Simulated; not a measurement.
# H₂ on a two-dimensional sheet of GaP of the honeycomb type: a line through a two-coordinate scan, part 2 of 4

How does the energy of H₂ on a two-dimensional sheet of GaP of the honeycomb type (8 atoms of substrate and one adsorbate in a 2 × 2 cell) vary with height of the H2 axis above the plane of Ga1, at distance H9-H10 = 0.650 Å?

DFT PBE+D3(BJ), scalar-relativistic, plane waves, PAW. Earlier steps stand in the parts before.

## (6) The run at (0.650 Å, 1.41 Å)

Input file input.yaml:

```yaml
crystal:
  lattice:
    - [7.762415774, 0.0, 0.0]
    - [-3.881207887, 6.722449255, 0.0]
    - [0.0, 0.0, 18.3968054408]
  atoms:
    - { symbol: Ga, position: [0.1666666667, 0.3333333333, 0.2389983117] }
    - { symbol: Ga, position: [0.1666666667, 0.8333333333, 0.2389983117] }
    - { symbol: Ga, position: [0.6666666667, 0.3333333333, 0.2389983117] }
    - { symbol: Ga, position: [0.6666666667, 0.8333333333, 0.2389983117] }
    - { symbol: P, position: [0.3333333333, 0.1666666667, 0.2174290538] }
    - { symbol: P, position: [0.3333333333, 0.6666666667, 0.2174290538] }
    - { symbol: P, position: [0.8333333333, 0.1666666667, 0.2174290538] }
    - { symbol: P, position: [0.8333333333, 0.6666666667, 0.2174290538] }
    - { symbol: H, position: [0.7918684646, 0.7918683538, 0.3156420532] }
    - { symbol: H, position: [0.7081315354, 0.7081316462, 0.3156420532] }
basis:
  ecutwfc: 420
kpoints:
  mp_grid: { grid: [6, 6, 1] }
hamiltonian:
  xc: pbe
  pseudopotentials: { kind: paw, paw: { folder: soft_1 } }
  dispersion: d3bj
scf:
  occupations: { method: gaussian, width: 0.05 }
output:
  forces: true
  eigenvalues: true
  write_density: true
  write_potential: true
  elf: true
  volumetric_format: npy
efield:
  axis: 3
  dipole_correction: true
  ramp_width: 0.04
```

The run is started by

```bash
dft run input.yaml --threads 1 --pin off --max-ram 3072MiB --backend cpu --events-out ev --progress --plain --runs-dir out
```

The log of the run:

```text
[... 40 lines left out ...]
SCF 1 converged in 10 iterations: F = -18185.317770 eV  dr2 = 4.03e-8
SCF converged after 10 iterations
Free energy (F): -18185.317770 eV
Harris-Foulkes:  -18185.317770 eV  (|F-HF|=1.52e-8)
Internal energy: -18185.317770 eV  (E = F + TS)
E sigma→0 (E₀):  -18185.317770 eV
Fermi energy:    -2.124077 eV
Dipole field:    D = 0.065998 V/Å  (p = 0.350135 e·Å, saw-weighted, corrected)
Work function:   Φ+ = 3.6260 eV   Φ− = 4.8402 eV
Levels:          The Fermi level and band energies are counted from a zero that moves with the ramp; work functions are not
--- Per-component energies (eV) ---
  E_band       = -968.469411
  E_kinetic    = 748.664762
  E_local      = -29662.869929  (includes V_loc(G=0)·N_el)
  E_nonlocal   = -242.240139
  E_hartree    = 15162.737353
  E_xc         = -560.320335
  E_vxc        = -487.082346  (∫ρ·V_xc dr)
  E_paw        = -10196.180972  (= ΣΔE_a)
  E_vpaw       = -1653.250642  (= ΣTr[D̂ρ^β])
  E_aug_tail   = -0.003458  (compensation charges beyond the density's cutoff)
  E_efield     = 0.011554  (sawtooth field / dipole correction)
  E_vefield    = 2.834903  (∫n·V_field dr)
  E_ewald      = 6566.028515
  E_disp       = -1.145120  (pairwise vdW)
  E_smearing   = -0.000000  (= −TS)
  E_closure    = -0.000000  (closes the sum)
  Σ components = -18185.317770   (vs F -18185.317770, Δ=0.00e0)
--- Forces (eV/Å), atoms counted from 1 ---
  atom   1  Ga     0.03785895    -0.02185787     0.00060651
  atom   2  Ga    -0.15856889    -0.10466392    -0.08031856
  atom   3  Ga     0.01135717     0.18965665    -0.08031856
  atom   4  Ga    -1.06534018     0.61507444    -1.41338610
  atom   5  P     -0.00796160     0.00459663    -0.00254968
  atom   6  P      0.03259996    -0.10343385    -0.00984756
  atom   7  P      0.10587632     0.02348454    -0.00984756
  atom   8  P      1.76702512    -1.02019243    -2.52948535
  atom   9  H      2.22139890     4.68227005     2.06259854
  atom  10  H     -2.94426536    -4.26492290     2.06259854
  max |Σ_I F_I| component: 5.02e-5 eV/Å
--- Band table (eV; the first three rows and the last of 13) ---
  k-point 0: bands = ["-18.0140", "-17.9220", "-17.9120", "-17.8344", "-17.7541", "-17.6407", "-17.5951", "-17.5923", "-17.5509", "-17.5185", "-17.5179", "-17.5051", "-17.4902", "-17.4878", "-17.4704", "-17.4611", "-17.4295", "-17.4274", "-17.4105", "-17.4059", "-14.7040", "-13.3223", "-12.5203", "-12.4922", "-11.2989", "-9.3607", "-9.3417", "-8.7009", "-5.2777", "-5.1359", "-5.0766", "-4.8576", "-3.6749", "-3.6399", "-3.6202", "-3.6007", "-2.9175", "-1.4878", "-1.2098", "-1.1242", "-0.9520", "-0.8707", "-0.5216", "-0.1828", "0.8790", "1.4597", "1.6756"]
  k-point 1: bands = ["-18.0138", "-17.9218", "-17.9110", "-17.8332", "-17.7538", "-17.6388", "-17.5955", "-17.5918", "-17.5484", "-17.5200", "-17.5166", "-17.5051", "-17.4927", "-17.4874", "-17.4714", "-17.4626", "-17.4288", "-17.4269", "-17.4119", "-17.4081", "-14.6603", "-13.3676", "-12.6342", "-12.5092", "-11.3040", "-9.2477", "-9.0417", "-8.5881", "-5.4616", "-5.4143", "-5.1631", "-4.8817", "-4.2747", "-3.7896", "-3.7214", "-3.6573", "-2.9715", "-1.0993", "-0.9519", "-0.8732", "-0.6977", "-0.4960", "-0.1710", "0.0250", "0.9156", "1.4607", "1.8953"]
  k-point 2: bands = ["-18.0135", "-17.9215", "-17.9091", "-17.8309", "-17.7531", "-17.6351", "-17.5960", "-17.5909", "-17.5423", "-17.5228", "-17.5148", "-17.5050", "-17.4964", "-17.4880", "-17.4737", "-17.4657", "-17.4270", "-17.4251", "-17.4152", "-17.4129", "-14.5551", "-13.4880", "-12.8270", "-12.5396", "-11.2944", "-9.0061", "-8.5719", "-8.0284", "-6.0302", "-5.9510", "-5.7211", "-4.8547", "-4.6939", "-4.1426", "-3.9578", "-3.6734", "-3.0157", "-0.8431", "-0.6809", "-0.4007", "-0.3282", "0.1527", "0.7194", "0.9489", "1.0893", "1.7917", "2.1642"]
  k-point 12: bands = ["-18.0143", "-17.9194", "-17.9059", "-17.8346", "-17.7516", "-17.6265", "-17.5960", "-17.5845", "-17.5537", "-17.5188", "-17.5165", "-17.5089", "-17.4978", "-17.4926", "-17.4681", "-17.4678", "-17.4311", "-17.4293", "-17.4122", "-17.4090", "-14.4691", "-13.5788", "-12.9840", "-12.5841", "-11.0415", "-8.8327", "-8.7831", "-7.0148", "-6.7547", "-6.3209", "-6.0694", "-4.7349", "-4.5693", "-4.4277", "-4.3080", "-3.6601", "-2.7603", "-0.6076", "-0.5494", "-0.4378", "-0.3447", "0.6364", "1.0714", "1.3368", "1.7553", "2.0884", "2.2686"]
```

Wall time 19 s (1 thread of AMD EPYC 9R45 (Zen 5), shared host); peak memory 1.1 GiB.

Read from this run: gap on the mesh 1.27 eV; ionisation potential 4.26 eV (top face), 5.48 eV (bottom face); electron affinity 2.99 eV (top face), 4.20 eV (bottom face); dipole along +c 0.350 e·Å per cell.

The maps below are laid out on this run's own conventional cell (a, b, c = 13.445, 7.762, 18.397 Å).

Density in a lattice plane of the grid's cell (edges 13.44 and 18.40 Å, at 0.250 of the third edge), which holds Ga and P.

Ten even steps from '0' (0.00 e/Å³) to '9' (8.65 e/Å³):
```
000000000000000000
000000000000000000
000000000000000000
000000000000000000
099000000099000000
000000000100000000
000000000000000000
000000000000000000
000000000000000000
000000000000000000
000000000000000000
000000000000000000
000000000000000000
000000000000000000
000000000000000000
000000000000000000
000000000000000000
000000000000000000
000000000000000000
000000000000000000
```
Columns run along the first of these edges and rows up along the second, over one cell in 18 and 20 even steps from the bottom left corner. Atoms in the plane (fractional): Ga at (0.08, 0.76), Ga at (0.58, 0.76), P at (0.92, 0.78), P at (0.42, 0.78).

ELF in the same plane.

Ten even steps from ' ' (0.00) to '@' (0.99):
```
              ..                    
..          --**==            ..====
++....      ##@@%%==..        ++%%%%
##::::::    **====%%::::::    **====
**    ::    ==####++    ::    ++**##
==::::::    --==::@@--::::    ::****
......          **@@%%          ::::
                  ++..              
                                    
                                    
                                    
                                    
                                    
                                    
                                    
                                    
                                    
                                    
                                    
                                    
```
Columns run along the first of these edges and rows up along the second, over one cell in 18 and 20 even steps from the bottom left corner. Atoms in the plane (fractional): Ga at (0.08, 0.76), Ga at (0.58, 0.76), P at (0.92, 0.78), P at (0.42, 0.78).

Both are smooth fields of the valence electrons: close to the nuclei they are not physical.

Maxima of ELF outside the ion cores: 1.00 at H; 0.94 beside P, off the lines to its neighbours, 1.0 Å from P; 0.91 on the P–Ga line, 0.9 Å from P.

## (7) Grid point (0.650 Å, 1.73 Å)

input.yaml: that of step 6 with these lines changed.

```diff
@@ -14,4 +14,4 @@
     - { symbol: P, position: [0.8333333333, 0.6666666667, 0.2174290538] }
-    - { symbol: H, position: [0.7918684646, 0.7918683538, 0.3156420532] }
-    - { symbol: H, position: [0.7081315354, 0.7081316462, 0.3156420532] }
+    - { symbol: H, position: [0.7918684646, 0.7918683538, 0.3330363775] }
+    - { symbol: H, position: [0.7081315354, 0.7081316462, 0.3330363775] }
 basis:
@@ -29,6 +29,2 @@
   eigenvalues: true
-  write_density: true
-  write_potential: true
-  elf: true
-  volumetric_format: npy
 efield:
```

The run is started by

```bash
dft run input.yaml --threads 1 --pin off --max-ram 3072MiB --backend cpu --events-out ev --progress --plain --runs-dir out
```

The log of the run:

```text
Warning: the atoms were moved onto the symmetric positions of the space group found under crystal.symmetry.tolerance 1.0e-5 (fractional; no operation is sought that the atoms, as they stand in a round, miss by more than twice it, and no atom is moved by as much as it), and the run uses the moved positions. Before a round's move an operation carried an atom to 1.49e-6 Å from where it should land, the largest such distance. Atom 8 (counting from 0) moved farthest, by 7.45e-7 Å; the longest move in fractions of the cell, of whichever atom, is 7.8e-3 of the tolerance, in 1 round. To run the atoms as typed, lower crystal.symmetry.tolerance until the operations that they miss are no longer found, or set crystal.symmetry.detect: false (a key that needs symmetry detection or time reversal refuses this as the deck is read). The positions used, in the order of the run's atom list: position: [0.1666666667, 0.3333333333, 0.2389983117]; position: [0.1666666667, 0.8333333333, 0.2389983117]; position: [0.6666666667, 0.3333333333, 0.2389983117]; position: [0.6666666667, 0.8333333333, 0.2389983117]; position: [0.3333333333, 0.1666666667, 0.2174290538]; position: [0.3333333333, 0.6666666667, 0.2174290538]; position: [0.8333333333, 0.1666666667, 0.2174290538]; position: [0.8333333333, 0.6666666667, 0.2174290538]; position: [0.7918684092, 0.7918684092, 0.3330363775]; position: [0.7081315908, 0.7081315908, 0.3330363775]; The lattice was moved too: crystal.lattice keeps the space group found at crystal.symmetry.tolerance 1.0e-5 only nearly: the operation that it misses by the most changes a squared length by the fraction 5.42e-12. The run uses the lattice that is a stretch of the typed one, with no rotation, onto the one that keeps every operation to a double's rounding (on a very oblique basis the stretch itself rounds by more); the deck's lattice vector that moved farthest moved by 1.05e-11 Å. To run the lattice as typed, set crystal.symmetry.detect: false, as for the atoms. crystal.lattice made exact, in Å and degrees: [[7.762415773990886, -5.261596784807234e-12, 0.0], [-3.881207887, 6.722449255010523, 0.0], [0.0, 0.0, 18.3968054408]]. Pasted over the deck's crystal.lattice, beside positions in fractional coordinates, it runs the same cell (given as lengths and angles, that cell in the form's own orientation, a rigid turn of the misfit's size from the one run here, for which a checkpoint.post_process_only pass over this run's state can be refused: where this run relaxes nothing, give such a pass this deck's own crystal.lattice, as typed; behind a relaxation, as crystal.lattice, the state's own cell, identity.cell in its checkpoint.json), and a matrix so pasted ends this notice, except on a very skew basis of the lattice, where the rounding of the pasted numbers themselves can read as a misfit: the cell is then moved again, and that move is told again. The lattice as run is in this notice's lattice.as_run_ang field (Run.prep()["deck_notices"] in Python, the deck_notice line of an events file, deck_notices of dft run --dry-run=json, or deck_notices in record.json in the deck's checkpoint.write directory).
Warning: RAYON_NUM_THREADS=1 ignored (pool sized by the plan → 1); use --threads N
[... 10 set-up lines as earlier in the session ...]
Crystal: 10 atoms, lattice volume = 959.990 Å³
Basis set: ecut = 420 eV, 18751 PW (Γ), exchange–correlation on 108×108×250 points (8 copies of the dense FFT grid, shifted against one another)
Bands: 47, of which v1, the nominal top of the filled ones, is band 37 counted from 1 (36 counted from 0)
[... 2 set-up lines as earlier in the session ...]
k-points: 13 of 36 (time reversal used)
[... 10 set-up lines as earlier in the session ...]
SCF iter   1: F=—  HF=-18188.975336 eV  |F-HF|=—  |Δ(HF+E_count)|=         —  Δρ=2.73e-2  dr2=9.05e0  ethr=3.10e-3  p=0.000 e·Å  D=9.44e-7 V/Å  ΔV_dip=-0.00 eV  dr2_dipole=1.70e-1  V_vac-E_F(+/−)=6.07/6.07 eV  ⟨swp⟩=12.8  Hψ=3565  notcnv=0  defer=1
efield: sawtooth ramp at fractional position 0.7552 (placed from the atoms, in the widest stretch of the axis that holds none; the zero of the levels goes with the place), width 0.0400; the density the first Hamiltonian is built on has a dipole p = 0.000 e·Å; the dipole correction subtracts the counter field D = 9.44e-7 V/Å, which shifts the + side's vacuum level by -0.00 eV against the − side's; the planar-averaged density in the ramp window peaks in size at 2.8e-6 e/Å³
preconditioner: auto → Resta (q_TF=auto, 1.780 Å⁻¹)  ε∞=1.6  [insulator: Δε(μ)=1.944 eV  Ē_g=13.253 eV  σ=0.050 eV  W_gap=1.00  n_scr=94 (ndim 8)  ℏωp=10.3 eV  f_vac=0.709  D(μ)=0.00/eV (n_scr^D=0)  ε∞_Penn≈1.6  vacuum switching on, ρ_ref=1.3e-2 e/Å³]
SCF iter   2: F=—  HF=-18186.670039 eV  |F-HF|=—  |Δ(HF+E_count)|=    2.31e0  Δρ=1.22e-2  dr2=1.46e0  ethr=3.10e-3  p=0.462 e·Å  D=8.71e-2 V/Å  ΔV_dip=-1.60 eV  dr2_dipole=8.29e-2  V_vac-E_F(+/−)=4.04/5.64 eV  ⟨swp⟩=3.4  Hψ=1380  notcnv=0  defer=43
SCF iter   3: F=—  HF=-18186.420900 eV  |F-HF|=—  |Δ(HF+E_count)|=   2.49e-1  Δρ=5.12e-3  dr2=4.13e-1  ethr=1.98e-3  p=0.149 e·Å  D=2.80e-2 V/Å  ΔV_dip=-0.52 eV  dr2_dipole=4.81e-2  V_vac-E_F(+/−)=4.38/4.90 eV  ⟨swp⟩=4.5  Hψ=1370  notcnv=0  defer=43
SCF iter   4: F=—  HF=-18186.336876 eV  |F-HF|=—  |Δ(HF+E_count)|=   8.40e-2  Δρ=1.43e-3  dr2=2.07e-2  ethr=5.58e-4  p=0.344 e·Å  D=6.48e-2 V/Å  ΔV_dip=-1.19 eV  dr2_dipole=9.76e-4  V_vac-E_F(+/−)=3.81/5.00 eV  ⟨swp⟩=3.4  Hψ=1026  notcnv=0  defer=49
SCF iter   5: F=—  HF=-18186.337643 eV  |F-HF|=—  |Δ(HF+E_count)|=   7.67e-4  Δρ=5.24e-4  dr2=1.67e-3  ethr=2.80e-5  p=0.326 e·Å  D=6.14e-2 V/Å  ΔV_dip=-1.13 eV  dr2_dipole=3.88e-5  V_vac-E_F(+/−)=3.79/4.92 eV  ⟨swp⟩=3.0  Hψ=1197  notcnv=0  defer=49
SCF iter   6: F=—  HF=-18186.337791 eV  |F-HF|=—  |Δ(HF+E_count)|=   1.48e-4  Δρ=1.30e-4  dr2=1.58e-4  ethr=2.26e-6  p=0.333 e·Å  D=6.27e-2 V/Å  ΔV_dip=-1.15 eV  dr2_dipole=2.15e-6  V_vac-E_F(+/−)=3.76/4.92 eV  ⟨swp⟩=2.0  Hψ=1057  notcnv=0  defer=49
SCF iter   7: F=—  HF=-18186.337837 eV  |F-HF|=—  |Δ(HF+E_count)|=   4.66e-5  Δρ=3.38e-5  dr2=1.07e-5  ethr=2.13e-7  p=0.332 e·Å  D=6.26e-2 V/Å  ΔV_dip=-1.15 eV  dr2_dipole=1.42e-8  V_vac-E_F(+/−)=3.76/4.91 eV  ⟨swp⟩=2.0  Hψ=1043  notcnv=0  defer=49
SCF iter   8: F=—  HF=-18186.337776 eV  |F-HF|=—  |Δ(HF+E_count)|=   6.16e-5  Δρ=1.49e-5  dr2=4.83e-6  ethr=1.44e-8  p=0.332 e·Å  D=6.26e-2 V/Å  ΔV_dip=-1.15 eV  dr2_dipole=2.80e-10  V_vac-E_F(+/−)=3.76/4.91 eV  ⟨swp⟩=2.1  Hψ=1020  notcnv=0  defer=49
SCF iter   9: F=—  HF=-18186.337776 eV  |F-HF|=—  |Δ(HF+E_count)|=   3.92e-7  Δρ=4.73e-6  dr2=1.96e-7  ethr=6.53e-9  p=0.332 e·Å  D=6.26e-2 V/Å  ΔV_dip=-1.15 eV  dr2_dipole=1.88e-9  V_vac-E_F(+/−)=3.76/4.91 eV  ⟨swp⟩=2.0  Hψ=978  notcnv=0  defer=49
SCF iter  10: F=-18186.337776 eV  HF=-18186.337776 eV  |F-HF|=6.88e-9  |Δ(HF+E_count)|=   2.41e-7  Δρ=1.19e-6  dr2=1.24e-8  ethr=1.35e-10  p=0.332 e·Å  D=6.26e-2 V/Å  ΔV_dip=-1.15 eV  dr2_dipole=2.37e-11  V_vac-E_F(+/−)=3.76/4.91 eV  ⟨swp⟩=19.0  Hψ=3634  notcnv=0
SCF 1 converged in 10 iterations: F = -18186.337776 eV  dr2 = 1.24e-8
SCF converged after 10 iterations
Free energy (F): -18186.337776 eV
Harris-Foulkes:  -18186.337776 eV  (|F-HF|=6.88e-9)
Internal energy: -18186.337776 eV  (E = F + TS)
E sigma→0 (E₀):  -18186.337776 eV
Fermi energy:    -2.224637 eV
Dipole field:    D = 0.062558 V/Å  (p = 0.331887 e·Å, saw-weighted, corrected)
Work function:   Φ+ = 3.7624 eV   Φ− = 4.9133 eV
Levels:          The Fermi level and band energies are counted from a zero that moves with the ramp; work functions are not
--- Per-component energies (eV) ---
  E_band       = -964.632541
  E_kinetic    = 746.704622
  E_local      = -29532.669799  (includes V_loc(G=0)·N_el)
  E_nonlocal   = -243.029869
  E_hartree    = 15099.508556
  E_xc         = -559.837661
  E_vxc        = -486.369120  (∫ρ·V_xc dr)
  E_paw        = -10195.273131  (= ΣΔE_a)
  E_vpaw       = -1651.670091  (= ΣTr[D̂ρ^β])
  E_aug_tail   = -0.003484  (compensation charges beyond the density's cutoff)
  E_efield     = 0.010381  (sawtooth field / dipole correction)
  E_vefield    = 3.386668  (∫n·V_field dr)
  E_ewald      = 6499.388218
  E_disp       = -1.135609  (pairwise vdW)
  E_smearing   = -0.000000  (= −TS)
  E_closure    = 0.000000  (closes the sum)
  Σ components = -18186.337776   (vs F -18186.337776, Δ=0.00e0)
--- Forces (eV/Å), atoms counted from 1 ---
  atom   1  Ga     0.02874186    -0.01659412    -0.00082519
  atom   2  Ga    -0.15208833    -0.09174760    -0.06914038
  atom   3  Ga     0.00341158     0.17758616    -0.06914038
  atom   4  Ga    -0.42159958     0.24341063    -0.83747461
  atom   5  P     -0.00191769     0.00110718     0.01755596
  atom   6  P      0.04760514    -0.03622549     0.01911806
  atom   7  P      0.05517476    -0.02311452     0.01911806
  atom   8  P      0.89179251    -0.51487664    -1.45200067
  atom   9  H      2.19118735     4.31616850     1.18640754
  atom  10  H     -2.64231789    -4.05570816     1.18640754
  max |Σ_I F_I| component: 2.59e-5 eV/Å
--- Band table (eV; the first three rows and the last of 13) ---
  k-point 0: bands = ["-17.8066", "-17.7621", "-17.7199", "-17.7091", "-17.6435", "-17.6342", "-17.5825", "-17.5764", "-17.5461", "-17.5147", "-17.5116", "-17.5041", "-17.4885", "-17.4823", "-17.4711", "-17.4611", "-17.4312", "-17.4281", "-17.4114", "-17.4048", "-14.3010", "-12.7585", "-12.4999", "-12.4787", "-10.9228", "-9.3458", "-9.3130", "-8.8782", "-5.2568", "-5.0895", "-5.0454", "-4.9547", "-3.6383", "-3.6260", "-3.5896", "-3.5782", "-3.1457", "-1.4207", "-1.1686", "-1.1136", "-0.9633", "-0.7636", "-0.5034", "-0.3477", "0.8419", "1.5923", "1.7031"]
  k-point 1: bands = ["-17.8052", "-17.7617", "-17.7186", "-17.7082", "-17.6436", "-17.6314", "-17.5828", "-17.5774", "-17.5439", "-17.5165", "-17.5105", "-17.5042", "-17.4900", "-17.4825", "-17.4720", "-17.4626", "-17.4305", "-17.4277", "-17.4129", "-17.4070", "-14.2325", "-12.8850", "-12.5863", "-12.4946", "-10.9009", "-9.2287", "-9.0321", "-8.7466", "-5.4070", "-5.3782", "-5.1820", "-4.9354", "-4.2567", "-3.7674", "-3.7092", "-3.6297", "-3.2090", "-1.0065", "-0.9381", "-0.8478", "-0.7350", "-0.4603", "-0.1434", "-0.0436", "0.8899", "1.5653", "1.9003"]
  k-point 2: bands = ["-17.8024", "-17.7609", "-17.7162", "-17.7058", "-17.6437", "-17.6257", "-17.5837", "-17.5792", "-17.5384", "-17.5208", "-17.5089", "-17.5042", "-17.4922", "-17.4837", "-17.4737", "-17.4656", "-17.4286", "-17.4264", "-17.4166", "-17.4120", "-14.0338", "-13.2509", "-12.6665", "-12.5235", "-10.8585", "-8.9881", "-8.6852", "-8.0510", "-5.9718", "-5.9305", "-5.7253", "-4.8296", "-4.7251", "-4.1227", "-4.0047", "-3.6444", "-3.2625", "-0.7416", "-0.6582", "-0.5188", "-0.2958", "0.1446", "0.8208", "0.9842", "1.0755", "1.8509", "2.1602"]
  k-point 12: bands = ["-17.8021", "-17.7580", "-17.7194", "-17.7057", "-17.6382", "-17.6192", "-17.5851", "-17.5701", "-17.5504", "-17.5169", "-17.5133", "-17.5082", "-17.4930", "-17.4856", "-17.4686", "-17.4684", "-17.4330", "-17.4310", "-17.4134", "-17.4088", "-13.7904", "-13.5538", "-12.7463", "-12.5626", "-10.6807", "-8.8184", "-8.7795", "-6.9846", "-6.8281", "-6.2577", "-6.1273", "-4.7117", "-4.5111", "-4.4007", "-4.3864", "-3.6514", "-3.1013", "-0.5946", "-0.5565", "-0.4035", "-0.3389", "0.6484", "1.0522", "1.5869", "1.8541", "2.1130", "2.2448"]
```

Run time: 17 s. Hardware: 1 thread of AMD EPYC 9R45 (Zen 5), shared host; peak memory 1.1 GiB.

This gives gap on the mesh 1.61 eV; ionisation potential 4.57 eV (top face), 5.72 eV (bottom face); electron affinity 2.96 eV (top face), 4.11 eV (bottom face); dipole along +c 0.332 e·Å per cell.

[end of part 2 of 4]
